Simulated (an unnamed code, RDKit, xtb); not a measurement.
# Isomers of C7H10O, a sample narrowed down, part 2 of 2

Which of a sample of isomers of C7H10O is the most stable in the gas at 298.15 K, and what are its properties? The sample is small against all isomers, and the most stable one of this formula need not be in it.

xtb, the unnamed code and PySCF; isolated molecules. The steps go on from the part before.

### Step 9. The final energy

Each finalist gets a single point at CCSD(T)/def2-SVP + MP2/def2-TZVPP - MP2/def2-SVP.

c122a, CCSD(T)/def2-SVP:

Input file input.yaml:

```yaml
basis:
  gaussian: {orbitals: def2-SVP}
crystal:
  periodic: [false, false, false]
  atoms:
    - {symbol: C, position_ang: [-1.359003, -2.196524, -0.160273]}
    - {symbol: C, position_ang: [-0.598767, -0.918049, -0.183291]}
    - {symbol: C, position_ang: [0.515018, -0.612436, 0.523156]}
    - {symbol: C, position_ang: [0.951071, 0.763998, 0.233681]}
    - {symbol: C, position_ang: [0.028845, 1.318377, -0.870607]}
    - {symbol: C, position_ang: [-0.461719, 2.722777, -0.542953]}
    - {symbol: C, position_ang: [-1.049291, 0.237971, -1.044815]}
    - {symbol: O, position_ang: [1.857740, 1.382120, 0.754867]}
    - {symbol: H, position_ang: [-1.394232, -2.641763, -1.170030]}
    - {symbol: H, position_ang: [-2.408643, -2.017706, 0.131504]}
    - {symbol: H, position_ang: [-0.921290, -2.929605, 0.531414]}
    - {symbol: H, position_ang: [1.026902, -1.260878, 1.238363]}
    - {symbol: H, position_ang: [0.657944, 1.364563, -1.779917]}
    - {symbol: H, position_ang: [-1.118908, 2.711030, 0.342467]}
    - {symbol: H, position_ang: [-1.022881, 3.164880, -1.380925]}
    - {symbol: H, position_ang: [0.398542, 3.369547, -0.313417]}
    - {symbol: H, position_ang: [-2.041913, 0.589700, -0.702757]}
    - {symbol: H, position_ang: [-1.191410, -0.081525, -2.093137]}
correlation: {method: ccsd_t, frozen_orbitals: {C: 1, H: 0, O: 1}}
```

Started as:

```bash
$ dft run input.yaml --threads 4 --pin off --max-ram 7830MiB --events-out events.jsonl --progress --plain --runs-dir runs
```

Standard output, cut to the lines that bear on the results:

```text
Warning: RAYON_NUM_THREADS=4 ignored (pool sized by the plan → 4); use --threads N
Functional definition: HF
  name "HF"
[...]
1673 factors; integrals over basis functions are off by at most 1.5e-3 eV
[...]
mean field -9401.67805251 eV, -345.5052957436 hartree, gradient 2.3e-6 eV, S^2 0.000000; 0 other end points of the search recorded, 0 dependent functions left out
8 core orbitals not correlated: weight in the atoms' cores, before any rotation towards them, 1.000 or more for the frozen orbitals, at most 0.000 for the correlated occupied ones
reference -9401.67805251 eV, -345.5052957436 hartree; 22, 22 occupied and 132, 132 virtual orbitals, 1673 factors
second order -30.71969570 eV of doubles, -0.00000000 eV of singles
cycle   1  -31.51150576 eV  change   -7.9e-1 eV  update   1.4e-1
[...]
cycle  10  -32.57499570 eV  change   -2.3e-5 eV  update   2.4e-5
perturbative correction -1.19272552 eV, -0.0438318545 hartree
Total energy: -9435.44577374 eV, -346.7462366100 hartree
```

Wall time 57 s (4 threads of Arm Neoverse V1, shared host); peak memory 1.9 GiB.

### Step 10. c122a at MP2/def2-TZVPP

input.yaml: that of step 9 with these lines changed.

```diff
@@ -1,3 +1 @@
-basis:
-  gaussian: {orbitals: def2-SVP}
 crystal:
@@ -23,2 +21,8 @@
     - {symbol: H, position_ang: [-1.191410, -0.081525, -2.093137]}
-correlation: {method: ccsd_t, frozen_orbitals: {C: 1, H: 0, O: 1}}
+basis:
+  gaussian:
+    orbitals: def2-TZVPP
+total_charge: 0
+correlation:
+  method: mp2
+  frozen_orbitals: {C: 1, H: 0, O: 1}
```

Started as:

```bash
$ dft run input.yaml --threads 4 --pin off --max-ram 7830MiB --events-out events.jsonl --progress --plain --runs-dir runs
```

Standard output:

```text
Warning: RAYON_NUM_THREADS=4 ignored (pool sized by the plan → 4); use --threads N
[... 2 set-up lines as earlier in the session ...]
  exchange = exact_x
  correlation = 0
2320 factors; integrals over basis functions are off by at most 1.1e-3 eV
mean field evaluation 1: about -9405.4365 eV, gradient 4.9e1 eV
mean field evaluation 2: about -9405.8269 eV, gradient 4.9e1 eV
mean field evaluation 4: about -9411.9991 eV, gradient 7.4e0 eV
mean field evaluation 8: about -9412.1644 eV, gradient 6.0e-1 eV
mean field evaluation 16: about -9412.1675 eV, gradient 4.6e-6 eV
mean field -9412.16754618 eV, -345.8907775257 hartree, gradient 4.6e-6 eV, S^2 0.000000; 0 other end points of the search recorded, 0 dependent functions left out
8 core orbitals not correlated: weight in the atoms' cores, before any rotation towards them, 1.000 or more for the frozen orbitals, at most 0.000 for the correlated occupied ones
reference -9412.16754618 eV, -345.8907775257 hartree; 22, 22 occupied and 358, 358 virtual orbitals, 2320 factors
second order -37.54251073 eV of doubles, -0.00000000 eV of singles
Total energy: -9449.71005690 eV, -347.2704393477 hartree
```

It took 13 s on 4 threads of Arm Neoverse V1, shared host; peak memory 1.7 GiB.

### Step 11. c415a at CCSD(T)/def2-SVP

Input file input.yaml:

```yaml
crystal:
  periodic: [false, false, false]
  atoms:
    - {symbol: C, position_ang: [-1.448210, -2.380068, -0.341958]}
    - {symbol: C, position_ang: [-0.817654, -1.187035, 0.316773]}
    - {symbol: C, position_ang: [-0.622698, 0.021266, -0.290308]}
    - {symbol: C, position_ang: [-0.854611, 0.380847, -1.718808]}
    - {symbol: C, position_ang: [-0.220494, 1.063595, 1.797561]}
    - {symbol: C, position_ang: [0.119617, -0.274540, 2.377231]}
    - {symbol: C, position_ang: [-0.240174, -1.349159, 1.647784]}
    - {symbol: O, position_ang: [-0.049265, 1.062991, 0.376547]}
    - {symbol: H, position_ang: [-2.293635, -2.760030, 0.257410]}
    - {symbol: H, position_ang: [-0.727904, -3.212667, -0.433375]}
    - {symbol: H, position_ang: [-1.834787, -2.160335, -1.345920]}
    - {symbol: H, position_ang: [-1.649345, 1.140485, -1.809979]}
    - {symbol: H, position_ang: [-1.116258, -0.484650, -2.338116]}
    - {symbol: H, position_ang: [0.064393, 0.839870, -2.119034]}
    - {symbol: H, position_ang: [-1.277744, 1.339564, 2.019389]}
    - {symbol: H, position_ang: [0.424763, 1.870136, 2.174618]}
    - {symbol: H, position_ang: [0.621815, -0.353099, 3.345585]}
    - {symbol: H, position_ang: [-0.056220, -2.367320, 2.010116]}
basis:
  gaussian: {orbitals: def2-SVP}
correlation: {method: ccsd_t, frozen_orbitals: {C: 1, H: 0, O: 1}}
```

Started as:

```bash
$ dft run input.yaml --threads 4 --pin off --max-ram 7830MiB --events-out events.jsonl --progress --plain --runs-dir runs
```

Standard output, cut to the lines that bear on the results:

```text
Warning: RAYON_NUM_THREADS=4 ignored (pool sized by the plan → 4); use --threads N
[... 2 set-up lines as earlier in the session ...]
[...]
1676 factors; integrals over basis functions are off by at most 1.4e-3 eV
[...]
mean field -9400.56204580 eV, -345.4642832533 hartree, gradient 1.4e-6 eV, S^2 0.000000; 0 other end points of the search recorded, 0 dependent functions left out; unrestricted orbitals would lower it
8 core orbitals not correlated: weight in the atoms' cores, before any rotation towards them, 1.000 or more for the frozen orbitals, at most 0.000 for the correlated occupied ones
reference -9400.56204580 eV, -345.4642832533 hartree; 22, 22 occupied and 132, 132 virtual orbitals, 1676 factors
second order -30.75667382 eV of doubles, -0.00000000 eV of singles
cycle   1  -31.60428303 eV  change   -8.5e-1 eV  update   1.3e-1
[...]
cycle  10  -32.65221786 eV  change    3.2e-5 eV  update   2.9e-5
perturbative correction -1.20458124 eV, -0.0442675442 hartree
Total energy: -9434.41884490 eV, -346.7084976711 hartree
```

Wall time 58 s (4 threads of Arm Neoverse V1, shared host); peak memory 1.9 GiB.

For c415a, c369a the log finds that unrestricted Hartree-Fock orbitals lie lower, a sign to watch the closed-shell reference there.

### Step 12. Putting it together

Energies in kcal/mol from c122a; G adds the thermal terms to the CCSD(T)/def2-SVP + MP2/def2-TZVPP - MP2/def2-SVP energy. The columns left of the relaxed level are at the tight-binding geometries.

```
label                SMILES     spin  GFN2-xTB  HF/STO-3G  r2SCAN-D4/def2-SVP  r2SCAN-D4/def2-SVP, relaxed  HF/def2-SVP  MP2/def2-SVP  CCSD(T)/def2-SVP + MP2/def2-TZVPP - MP2/def2-SVP     G  share at equilibrium     T1
c122a  CC1=CC(=O)[C@H](C)C1  singlet       0.0        0.0                 0.0                          0.0          0.0           0.0                                               0.0   0.0               100.0 %  0.013
c415a        CC1=C(C)OCC=C1  singlet      13.0       16.8                24.2                         22.8         25.7          24.9                                              21.9  21.2               < 0.1 %  0.012
c369a     CO[C@@H]1C=CC=CC1  singlet      26.0       28.3                35.5                         35.4         33.5          36.1                                              30.8  30.8               < 0.1 %  0.011
```

Lowest found: c122a, `CC1=CC(=O)[C@H](C)C1`, a singlet. Some bond lengths: C1–C2 1.488 Å, C2–C3 1.354 Å, C3–C4 1.473 Å, C4–C5 1.542 Å, C5–C6 1.523 Å, C2–C7 1.510 Å, C5–C7 1.536 Å, C4–O8 1.215 Å, C1–H9 1.104 Å, C1–H10 1.104 Å, C1–H11 1.099 Å, C3–H12 1.093 Å, C5–H13 1.107 Å, C6–H14 1.103 Å, C6–H15 1.101 Å, C6–H16 1.100 Å. Some angles: C1–C2–C3 127.3°, C1–C2–C7 120.9°, C3–C2–C7 111.7°, C2–C3–C4 110.6°, C3–C4–C5 107.4°, C3–C4–O8 127.8°, C5–C4–O8 124.8°, C4–C5–C6 111.7°, C4–C5–C7 104.4°, C6–C5–C7 116.5°.

```xyz
18

C    -1.3590   -2.1965   -0.1603
C    -0.5988   -0.9180   -0.1833
C     0.5150   -0.6124    0.5232
C     0.9511    0.7640    0.2337
C     0.0288    1.3184   -0.8706
C    -0.4617    2.7228   -0.5430
C    -1.0493    0.2380   -1.0448
O     1.8577    1.3821    0.7549
H    -1.3942   -2.6418   -1.1700
H    -2.4086   -2.0177    0.1315
H    -0.9213   -2.9296    0.5314
H     1.0269   -1.2609    1.2384
H     0.6579    1.3646   -1.7799
H    -1.1189    2.7110    0.3425
H    -1.0229    3.1649   -1.3809
H     0.3985    3.3695   -0.3134
H    -2.0419    0.5897   -0.7028
H    -1.1914   -0.0815   -2.0931
```

### Step 13. Results

What follows sums up all 2 parts.

| quantity | value |
| --- | --- |
| lowest structure found | CC1=CC(=O)[C@H](C)C1, singlet |
| next finalist | CC1=C(C)OCC=C1, singlet, 21.2 kcal/mol higher in G |
| share at equilibrium, among the finalists | 100.0 % |
| funnel | 28 starts, 28 minima at GFN2-xTB, 9 screening runs, 3 relaxed, 3 ranked |

What this shows: The lowest structure found is `CC1=CC(=O)[C@H](C)C1`. Among the finalists first place is clear (21.2 kcal/mol); structures outside the list aren't covered. GFN2-xTB, HF/STO-3G, r2SCAN-D4/def2-SVP, r2SCAN-D4/def2-SVP, relaxed, HF/def2-SVP and MP2/def2-SVP already put its bonding pattern lowest among the structures in one piece. One minimum inside the window was never screened. The search is not exhaustive (a finite list of starts, one conformer a finalist), so a lower isomer can't be ruled out. Only 14 drawn patterns were tried, so whole families of isomers are missing, and the result ranks this sample alone.
